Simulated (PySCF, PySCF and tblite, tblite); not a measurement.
# C5H8GeN2: telling isomers apart by computed NMR, part 3 of 4

PySCF and tblite. Atoms count from 0. Earlier steps stand in the parts before.

### Step 18. GFN2-xTB relaxation, isomer E, conformer 1

What the job is given:

```
{"job": {"xc": "GFN2-xTB", "basis": "xTB", "kind": "relax"}, "charge": 0, "multiplicity": 1}
C     -2.750700    -0.623600    -0.032200
C     -1.427900     0.043000     0.038600
N     -1.326800     1.389500     0.138700
C     -0.129300     2.022000     0.160400
C      1.042400     1.260200     0.112100
C      0.931900    -0.127200     0.009100
Ge     2.511600    -1.211100    -0.135300
N     -0.283400    -0.704700    -0.024900
H     -3.067400    -0.696700    -1.092300
H     -3.516300    -0.030600     0.536000
H     -2.712600    -1.642400     0.403600
H     -0.082900     3.089700     0.241300
H      2.005200     1.750100     0.133600
H      2.934800    -1.315600    -1.622700
H      2.207200    -2.622600     0.422000
H      3.656400    -0.571000     0.700600
```

Output:

```text
step      E/eV     max force
  0    -612.88084    3.231
  1    -613.08493    0.865
  2    -613.13430    0.732
  3    -613.19151    0.542
  4    -613.20579    0.410
  5    -613.22402    0.257
  6    -613.23031    0.269
  7    -613.23956    0.234
  8    -613.24266    0.133
  9    -613.24438    0.093
 10    -613.24537    0.087
 11    -613.24623    0.087
 12    -613.24697    0.063
 13    -613.24761    0.053
 14    -613.24813    0.061
 15    -613.24864    0.074
 16    -613.24931    0.094
 17    -613.25021    0.092
 18    -613.25116    0.085
 19    -613.25182    0.068
 20    -613.25223    0.067
 21    -613.25264    0.072
 22    -613.25331    0.090
 23    -613.25439    0.146
 24    -613.25582    0.166
 25    -613.25718    0.121
 26    -613.25808    0.061
 27    -613.25849    0.052
 28    -613.25873    0.046
 29    -613.25893    0.047
 30    -613.25910    0.032
 31    -613.25910    0.032
 32    -613.25918    0.025
 33    -613.25929    0.025
 34    -613.25933    0.024
 35    -613.25947    0.024
 36    -613.25955    0.026
 37    -613.25963    0.015
 38    -613.25967    0.017
 39    -613.25970    0.014
 40    -613.25972    0.015
 41    -613.25974    0.010
 42    -613.25976    0.009
 43    -613.25977    0.008
 44    -613.25978    0.008
 45    -613.25979    0.007
 46    -613.25980    0.006
 47    -613.25980    0.005
 48    -613.25981    0.006
 49    -613.25981    0.006
 50    -613.25982    0.007
 51    -613.25982    0.006
 52    -613.25983    0.009
 53    -613.25983    0.009
 54    -613.25984    0.006
 55    -613.25984    0.005
 56    -613.25985    0.005
 57    -613.25985    0.007
 58    -613.25986    0.007
 59    -613.25986    0.007
 60    -613.25987    0.006
 61    -613.25987    0.007
 62    -613.25988    0.006
 63    -613.25988    0.004
 64    -613.25988    0.004
```

The energy fell by 0.379 eV, and the atoms moved 0.11 Å (root mean square).

### Step 19. Shieldings, isomer E, conformer 1: KT3/pcSseg-1 in water

What the job is given:

```
{"job": {"xc": "KT3", "basis": "pcSseg-1", "solvent": "water", "kind": "nmr", "pop": false}, "charge": 0, "multiplicity": 1}
C     -2.653030    -0.630030    -0.024198
C     -1.340099     0.074910     0.034136
N     -1.357649     1.398540     0.138080
C     -0.192238     2.021060     0.172202
C      1.010598     1.337405     0.104135
C      0.934105    -0.045683     0.002851
Ge     2.456074    -1.266517    -0.124213
N     -0.240378    -0.664273    -0.029950
H     -2.966485    -0.714569    -1.064070
H     -3.403483    -0.059682     0.514748
H     -2.556142    -1.630287     0.387442
H     -0.236025     3.100295     0.260220
H      1.965163     1.841414     0.134325
H      2.887908    -1.410618    -1.546658
H      2.052738    -2.599971     0.390353
H      3.631345    -0.743051     0.639185
```

Output:

```text
coarse grid: 63336 points
cycle   1  E = -2394.3443315693  dE =  4.592e-01  |g| = 7.167e-01  |ddm| = 3.948e+00
cycle   2  E = -2394.2599027941  dE =  8.443e-02  |g| = 9.150e-01  |ddm| = 1.376e+00
cycle   3  E = -2394.4170394266  dE = -1.571e-01  |g| = 1.847e-01  |ddm| = 8.877e-01
cycle   4  E = -2394.4233360864  dE = -6.297e-03  |g| = 8.146e-02  |ddm| = 1.698e-01
cycle   5  E = -2394.4247178463  dE = -1.382e-03  |g| = 1.705e-02  |ddm| = 7.109e-02
cycle   6  E = -2394.4247792772  dE = -6.143e-05  |g| = 7.636e-03  |ddm| = 2.296e-02
cycle   7  E = -2394.4247945841  dE = -1.531e-05  |g| = 1.451e-03  |ddm| = 7.668e-03
cycle   8  E = -2394.4247949564  dE = -3.723e-07  |g| = 5.713e-04  |ddm| = 1.618e-03
final grid: 134040 points
cycle   9  E = -2394.4247506196  dE =  2.730e-07  |g| = 1.272e-03  |ddm| = 3.195e-03
cycle  10  E = -2394.4247485231  dE =  2.096e-06  |g| = 3.073e-03  |ddm| = 4.014e-03
cycle  11  E = -2394.4247510414  dE = -2.518e-06  |g| = 2.001e-04  |ddm| = 2.894e-03
cycle  12  E = -2394.4247510508  dE = -9.386e-09  |g| = 3.258e-05  |ddm| = 1.821e-04
cycle  13  E = -2394.4247510510  dE = -2.333e-10  |g| = 8.379e-06  |ddm| = 3.450e-05
converged SCF energy = -2394.4247510510

GIAO shielding tensors (ppm)
atom      isotropic    diamagn.    paramagn.     s11        s22        s33       span
  0 C      156.661     247.601     -90.940    131.921    152.071    185.992     54.071
  1 C       24.061     257.821    -233.760    -52.268      1.322    123.127    175.395
  2 N      -28.422     335.136    -363.558   -238.638   -121.231    274.602    513.240
  3 C       36.393     250.812    -214.419    -63.438     28.377    144.241    207.679
  4 C       63.850     256.209    -192.359    -49.349     68.514    172.384    221.733
  5 C       20.124     259.096    -238.972    -68.889    -10.148    139.410    208.299
  6 Ge    1562.452    2757.971   -1195.519   1451.378   1567.160   1668.818    217.440
  7 N      -51.763     336.686    -388.450   -267.889   -145.132    257.731    525.620
  8 H       28.586      28.110       0.476     25.958     26.632     33.169      7.212
  9 H       29.067      28.061       1.006     24.892     28.264     34.046      9.153
 10 H       29.039      29.589      -0.550     24.731     28.890     33.497      8.766
 11 H       23.080      30.153      -7.073     18.960     23.692     26.589      7.629
 12 H       24.278      33.019      -8.741     21.479     22.206     29.149      7.669
 13 H       27.738      28.879      -1.141     22.086     22.704     38.423     16.336
 14 H       28.032      29.172      -1.140     21.246     23.776     39.073     17.827
 15 H       27.663      28.914      -1.251     20.899     23.294     38.797     17.899
```

It took 38 s on 1 thread of Arm Neoverse N1, shared host; peak memory 0.92 GiB.

In short: HOMO -5.80 eV, LUMO -2.17 eV; dipole 1.95 D.

### Step 20. Single-point energy, isomer E, conformer 1: PBE0/def2-SVP in water

Changed since step 19:

```diff
@@ -1,2 +1,2 @@
-{"job": {"xc": "KT3", "basis": "pcSseg-1", "solvent": "water", "kind": "nmr", "pop": false}, "charge": 0, "multiplicity": 1}
+{"job": {"xc": "PBE0", "basis": "def2-SVP", "solvent": "water", "kind": "sp"}, "charge": 0, "multiplicity": 1}
 C     -2.653030    -0.630030    -0.024198
```

Output:

```text
coarse grid: 63336 points
cycle   1  E = -2380.6961995981  dE =  6.718e-01  |g| = 5.088e-01  |ddm| = 4.467e+00
cycle   2  E = -2380.6834676439  dE =  1.273e-02  |g| = 5.854e-01  |ddm| = 9.244e-01
cycle   3  E = -2380.7426795352  dE = -5.921e-02  |g| = 6.449e-02  |ddm| = 4.884e-01
cycle   4  E = -2380.7434017871  dE = -7.223e-04  |g| = 3.144e-02  |ddm| = 7.036e-02
cycle   5  E = -2380.7435936506  dE = -1.919e-04  |g| = 5.863e-03  |ddm| = 3.089e-02
cycle   6  E = -2380.7436001749  dE = -6.524e-06  |g| = 2.899e-03  |ddm| = 8.947e-03
final grid: 134040 points
cycle   7  E = -2380.7435785282  dE =  3.292e-06  |g| = 4.580e-03  |ddm| = 7.707e-03
cycle   8  E = -2380.7435691724  dE =  9.356e-06  |g| = 7.524e-03  |ddm| = 1.217e-02
cycle   9  E = -2380.7435840599  dE = -1.489e-05  |g| = 3.547e-04  |ddm| = 7.602e-03
cycle  10  E = -2380.7435840879  dE = -2.799e-08  |g| = 4.269e-05  |ddm| = 3.079e-04
cycle  11  E = -2380.7435840883  dE = -3.647e-10  |g| = 8.710e-06  |ddm| = 4.051e-05
converged SCF energy = -2380.7435840883
```

It took 19 s on 1 thread of Arm Neoverse N1, shared host; peak memory 0.77 GiB.

Key values: HOMO -7.03 eV, LUMO -1.23 eV; dipole 1.96 D.

### Step 21. Boltzmann average, isomer E: properties at KT3/pcSseg-1 in water

What the job is given:

```
{"job": {"study": "conf", "smiles": "Cc1ncc[c]([GeH3])n1", "search": {"seed": 1284, "n_embed": 45, "ff_keep": 10, "window": 2.5, "nmax": 2, "temps": [250, 298.15, 350], "t_ref": 298.15, "order": 0.0005}, "level": {"nmr": {"xc": "KT3", "basis": "pcSseg-1", "solvent": "water"}, "sp": {"xc": "PBE0", "basis": "def2-SVP", "solvent": "water"}}, "kind": "conf"}, "charge": 0, "multiplicity": 1}
C     -2.653030    -0.630030    -0.024198
C     -1.340099     0.074910     0.034136
N     -1.357649     1.398540     0.138080
C     -0.192238     2.021060     0.172202
C      1.010598     1.337405     0.104135
C      0.934105    -0.045683     0.002851
Ge     2.456074    -1.266517    -0.124213
N     -0.240378    -0.664273    -0.029950
H     -2.966485    -0.714569    -1.064070
H     -3.403483    -0.059682     0.514748
H     -2.556142    -1.630287     0.387442
H     -0.236025     3.100295     0.260220
H      1.965163     1.841414     0.134325
H      2.887908    -1.410618    -1.546658
H      2.052738    -2.599971     0.390353
H      3.631345    -0.743051     0.639185
```

Output:

```text
conformer  sym    E(xTB)   E(DFT)   G(298.15 K)  weight  dipole/D
    1     C1      0.000    0.000    0.000   1.0000    1.955

mean shielding (ppm) by class
class atoms           250 K   298.15 K      350 K
  0 C  0            156.661    156.661    156.661
  1 C  1             24.061     24.061     24.061
  2 N  2            -28.422    -28.422    -28.422
  3 C  3             36.393     36.393     36.393
  4 C  4              63.85      63.85      63.85
  5 C  5             20.124     20.124     20.124
  6 Ge 6           1562.452   1562.452   1562.452
  7 N  7            -51.763    -51.763    -51.763
  8 H  8,9,10        28.898     28.898     28.898
  9 H  11             23.08      23.08      23.08
 10 H  12            24.278     24.278     24.278
 11 H  13,14,15      27.811     27.811     27.811
```

The search (ETKDG and KDG, UFF, GFN2-xTB) embedded 45 structures, kept 1 distinct ones after the force field and 1 after xTB; 1 was carried on (window 2.5 kcal/mol at the search's own energies). Energies: PBE0/def2-SVP in water with D3(BJ).

Conformer by conformer (298 K):

```
no.  group  mirror pair  ΔE xTB  ΔE DFT    ΔG  weight (%)  μ (D)     A, B, C (GHz)
  1     C1           no    0.00    0.00  0.00       100.0   1.96  3.23, 0.78, 0.64
```

Energies in kcal/mol. ΔG holds xTB vibrations and rotation, symmetry numbers and mirror pairs.

Shifts against references run at the same level (13C TMS 185.6, 1H TMS 31.74 ppm of shielding), by class of atoms, at 298 K:

```
        atoms                                          environment    average
           C5  substituted aromatic carbon next to a ring nitrogen      165.4
           C1  substituted aromatic carbon next to a ring nitrogen      161.5
           C3                  aromatic CH next to a ring nitrogen      149.2
           C4                                          aromatic CH      121.7
           C0                    methyl carbon on an aromatic ring       28.9
          H11   hydrogen on an aromatic CH next to a ring nitrogen       8.66
          H12                           hydrogen on an aromatic CH       7.46
H13, H14, H15                  hydrogen on a germanium bonded to C       3.93
  H8, H9, H10      hydrogen on a methyl carbon on an aromatic ring       2.84
           N7                          pyridine-type ring nitrogen  -51.8 (σ)
           N2                          pyridine-type ring nitrogen  -28.4 (σ)
          Ge6                           germanium bonded to C, 3 H   1562 (σ)
```

Effective distances for nuclear Overhauser effects, ⟨r⁻⁶⟩^(−1/6) over all pairs of two classes (Å): H11···H12 2.54; H12···H13 3.52.

### Step 22. Shieldings, isomer B, conformer 1: HF/6-31G*

What the job is given:

```
{"job": {"xc": "HF", "basis": "6-31G*", "kind": "nmr", "pop": false}, "charge": 0, "multiplicity": 1}
C     -1.031724    -1.682503     0.094624
C      0.191374    -0.830986     0.105326
N      1.357856    -1.441638     0.269390
C      2.442798    -0.690729     0.279760
N      2.489091     0.619763     0.142765
C      1.326159     1.231120    -0.021217
C      0.112001     0.558584    -0.051414
Ge    -1.568766     1.507911    -0.296505
H     -1.557411    -1.564274    -0.853608
H     -1.705962    -1.372646     0.893918
H     -0.758935    -2.724743     0.231979
H      3.387374    -1.202773     0.414326
H      1.370123     2.309435    -0.133403
H     -2.283103     1.032086    -1.519630
H     -1.294905     2.967782    -0.432857
H     -2.483571     1.292557     0.865134
```

Output:

```text
final grid: 134040 points
cycle   1  E = -2377.8427354035  dE =  1.589e+00  |g| = 5.943e-01  |ddm| = 4.004e+00
cycle   2  E = -2377.9417351123  dE = -9.900e-02  |g| = 2.559e-01  |ddm| = 8.449e-01
cycle   3  E = -2377.9555981977  dE = -1.386e-02  |g| = 7.965e-02  |ddm| = 3.047e-01
cycle   4  E = -2377.9576072232  dE = -2.009e-03  |g| = 2.449e-02  |ddm| = 1.348e-01
cycle   5  E = -2377.9577854082  dE = -1.782e-04  |g| = 6.019e-03  |ddm| = 3.478e-02
cycle   6  E = -2377.9578056460  dE = -2.024e-05  |g| = 2.760e-03  |ddm| = 1.224e-02
cycle   7  E = -2377.9578108772  dE = -5.231e-06  |g| = 1.237e-03  |ddm| = 6.020e-03
cycle   8  E = -2377.9578121741  dE = -1.297e-06  |g| = 5.151e-04  |ddm| = 2.765e-03
cycle   9  E = -2377.9578124528  dE = -2.787e-07  |g| = 1.979e-04  |ddm| = 1.353e-03
cycle  10  E = -2377.9578124914  dE = -3.864e-08  |g| = 9.059e-05  |ddm| = 5.085e-04
cycle  11  E = -2377.9578124976  dE = -6.152e-09  |g| = 3.049e-05  |ddm| = 2.243e-04
cycle  12  E = -2377.9578124981  dE = -5.643e-10  |g| = 8.903e-06  |ddm| = 7.606e-05
converged SCF energy = -2377.9578124981

GIAO shielding tensors (ppm)
atom      isotropic    diamagn.    paramagn.     s11        s22        s33       span
  0 C      177.015     250.549     -73.534    157.114    172.927    201.003     43.889
  1 C       27.176     249.681    -222.506    -88.148     -2.499    172.175    260.323
  2 N      -19.378     330.853    -350.231   -224.330   -122.862    289.057    513.387
  3 C       41.761     249.686    -207.925    -56.866     34.782    147.368    204.234
  4 N      -14.528     330.833    -345.360   -235.158   -121.283    312.858    548.017
  5 C       36.783     253.643    -216.860    -84.978     34.297    161.030    246.007
  6 C       87.866     254.951    -167.085     -8.383     76.041    195.941    204.324
  7 Ge    1806.199    2759.051    -952.852   1749.840   1789.977   1878.780    128.939
  8 H       30.281      31.511      -1.230     25.172     31.395     34.275      9.103
  9 H       30.283      31.517      -1.233     25.165     31.415     34.271      9.106
 10 H       30.113      30.631      -0.518     24.608     29.099     36.633     12.024
 11 H       23.422      28.492      -5.070     18.717     25.337     26.212      7.495
 12 H       23.848      30.392      -6.543     18.817     22.713     30.014     11.197
 13 H       28.751      31.149      -2.397     21.837     24.252     40.165     18.328
 14 H       28.792      30.746      -1.954     21.583     24.055     40.736     19.153
 15 H       28.751      31.149      -2.397     21.841     24.246     40.167     18.326
```

Wall time 16 s (1 thread of Arm Neoverse N1, shared host); peak memory 0.85 GiB.

This run: HOMO -9.97 eV, LUMO 2.96 eV; dipole 2.11 D.

### Step 23. The ensemble, isomer B: properties at HF/6-31G*

What the job is given:

```
{"job": {"study": "conf", "smiles": "Cc1ncnc[c]1[GeH3]", "search": {"seed": 1284, "n_embed": 45, "ff_keep": 10, "window": 2.5, "nmax": 2, "temps": [250, 298.15, 350], "t_ref": 298.15, "order": 0.0005}, "level": {"nmr": {"xc": "HF", "basis": "6-31G*"}, "change": "HF/6-31G*"}, "kind": "conf"}, "charge": 0, "multiplicity": 1}
C     -1.031724    -1.682503     0.094624
C      0.191374    -0.830986     0.105326
N      1.357856    -1.441638     0.269390
C      2.442798    -0.690729     0.279760
N      2.489091     0.619763     0.142765
C      1.326159     1.231120    -0.021217
C      0.112001     0.558584    -0.051414
Ge    -1.568766     1.507911    -0.296505
H     -1.557411    -1.564274    -0.853608
H     -1.705962    -1.372646     0.893918
H     -0.758935    -2.724743     0.231979
H      3.387374    -1.202773     0.414326
H      1.370123     2.309435    -0.133403
H     -2.283103     1.032086    -1.519630
H     -1.294905     2.967782    -0.432857
H     -2.483571     1.292557     0.865134
```

Output:

```text
conformer  sym    E(xTB)   E(DFT)   G(298.15 K)  weight  dipole/D
    1     Cs      0.000    0.000    0.000   1.0000    2.110

mean shielding (ppm) by class
class atoms           250 K   298.15 K      350 K
  0 C  0            177.015    177.015    177.015
  1 C  1             27.176     27.176     27.176
  2 N  2            -19.378    -19.378    -19.378
  3 C  3             41.761     41.761     41.761
  4 N  4            -14.528    -14.528    -14.528
  5 C  5             36.783     36.783     36.783
  6 C  6             87.866     87.866     87.866
  7 Ge 7           1806.199   1806.199   1806.199
  8 H  8,9,10        30.226     30.226     30.226
  9 H  11            23.422     23.422     23.422
 10 H  12            23.848     23.848     23.848
 11 H  13,14,15      28.765     28.765     28.765
```

Against the first level, at 298 K (shieldings, ppm; largest changes first):

```
        atoms  KT3/pcSseg-1 in water  HF/6-31G*  change
          Ge7                   1570       1806    +236
           C6                   62.7       87.9   +25.2
           C0                  156.5      177.0   +20.5
           N2                  -30.3      -19.4   +10.9
           N4                  -25.0      -14.5   +10.5
           C3                   32.3       41.8    +9.5
           C5                   29.5       36.8    +7.3
           C1                   20.1       27.2    +7.1
  H8, H9, H10                  28.97      30.23   +1.26
H13, H14, H15                  27.85      28.77   +0.91
```

Weights: from PBE0/def2-SVP in water energies 1: 100 %; from HF/6-31G* energies 1: 100 % (with a dispersion term where the level has one and the same thermal terms, so they don't follow from the SCF energies alone).

### Step 24. Shieldings, isomer C, conformer 1: PBE/pcSseg-1 in benzene

What the job is given:

```
{"job": {"xc": "PBE", "basis": "pcSseg-1", "solvent": "benzene", "kind": "nmr", "pop": false}, "charge": 0, "multiplicity": 1}
C     -2.552726    -0.976569     0.106394
C     -1.334213    -0.119074    -0.049880
C     -0.044252    -0.608616     0.136523
C      1.019954     0.265223    -0.025228
Ge     2.906888    -0.155189     0.201446
N      0.799708     1.546603    -0.356908
C     -0.459724     1.930979    -0.515326
N     -1.524829     1.154287    -0.375507
H     -2.653121    -1.297367     1.144424
H     -2.475045    -1.868570    -0.515968
H     -3.440541    -0.414102    -0.177758
H      0.129354    -1.649177     0.399150
H      3.340318     0.008020     1.618587
H      3.700621     0.787187    -0.632237
H      3.217009    -1.563232    -0.184267
H     -0.637000     2.968540    -0.784854
```

Output:

```text
coarse grid: 63336 points
cycle   1  E = -2380.7770459464  dE =  4.157e-01  |g| = 1.172e+00  |ddm| = 4.018e+00
cycle   2  E = -2380.6321688033  dE =  1.449e-01  |g| = 1.467e+00  |ddm| = 1.649e+00
cycle   3  E = -2380.8857600467  dE = -2.536e-01  |g| = 2.636e-01  |ddm| = 1.165e+00
cycle   4  E = -2380.8981324496  dE = -1.237e-02  |g| = 1.199e-01  |ddm| = 2.437e-01
cycle   5  E = -2380.9006966571  dE = -2.564e-03  |g| = 2.951e-02  |ddm| = 1.109e-01
cycle   6  E = -2380.9008811684  dE = -1.845e-04  |g| = 1.488e-02  |ddm| = 4.091e-02
cycle   7  E = -2380.9009367204  dE = -5.555e-05  |g| = 1.991e-03  |ddm| = 1.394e-02
cycle   8  E = -2380.9009371355  dE = -4.151e-07  |g| = 1.512e-03  |ddm| = 3.029e-03
final grid: 134040 points
cycle   9  E = -2380.9009198833  dE =  3.671e-06  |g| = 4.030e-03  |ddm| = 6.043e-03
cycle  10  E = -2380.9008929309  dE =  2.695e-05  |g| = 1.085e-02  |ddm| = 1.409e-02
cycle  11  E = -2380.9009241823  dE = -3.125e-05  |g| = 4.774e-04  |ddm| = 1.025e-02
cycle  12  E = -2380.9009242365  dE = -5.414e-08  |g| = 7.293e-05  |ddm| = 4.413e-04
cycle  13  E = -2380.9009242378  dE = -1.364e-09  |g| = 1.622e-05  |ddm| = 8.236e-05
cycle  14  E = -2380.9009242379  dE = -4.820e-11  |g| = 5.683e-06  |ddm| = 1.495e-05
converged SCF energy = -2380.9009242379

GIAO shielding tensors (ppm)
atom      isotropic    diamagn.    paramagn.     s11        s22        s33       span
  0 C      154.413     248.380     -93.966    128.727    148.088    186.425     57.697
  1 C       14.510     257.599    -243.088    -83.628    -18.900    146.060    229.688
  2 C       50.120     257.436    -207.316    -66.789     57.747    159.400    226.189
  3 C        6.915     257.475    -250.560    -89.896    -24.660    135.301    225.197
  4 Ge    1521.838    2753.671   -1231.833   1397.638   1521.019   1646.856    249.218
  5 N      -81.623     334.888    -416.511   -345.876   -177.201    278.209    624.085
  6 C       19.715     253.624    -233.909    -72.736     19.496    112.386    185.121
  7 N      -61.597     334.935    -396.532   -295.492   -149.745    260.447    555.939
  8 H       28.688      28.638       0.050     24.842     27.762     33.460      8.618
  9 H       28.777      28.913      -0.136     24.601     28.311     33.420      8.819
 10 H       29.120      28.196       0.924     25.066     27.956     34.339      9.272
 11 H       23.870      35.135     -11.265     20.045     20.573     30.991     10.945
 12 H       27.384      28.394      -1.010     21.525     22.311     38.316     16.790
 13 H       27.541      28.261      -0.720     20.666     22.940     39.018     18.352
 14 H       27.377      28.640      -1.263     20.394     23.116     38.621     18.227
 15 H       22.117      29.782      -7.665     17.352     23.296     25.703      8.351
```

Wall time 39 s (1 thread of Arm Neoverse N1, shared host); peak memory 0.9 GiB.

Key values: HOMO -5.63 eV, LUMO -2.19 eV; dipole 2.69 D.

(Continued in part 4 of 4.)
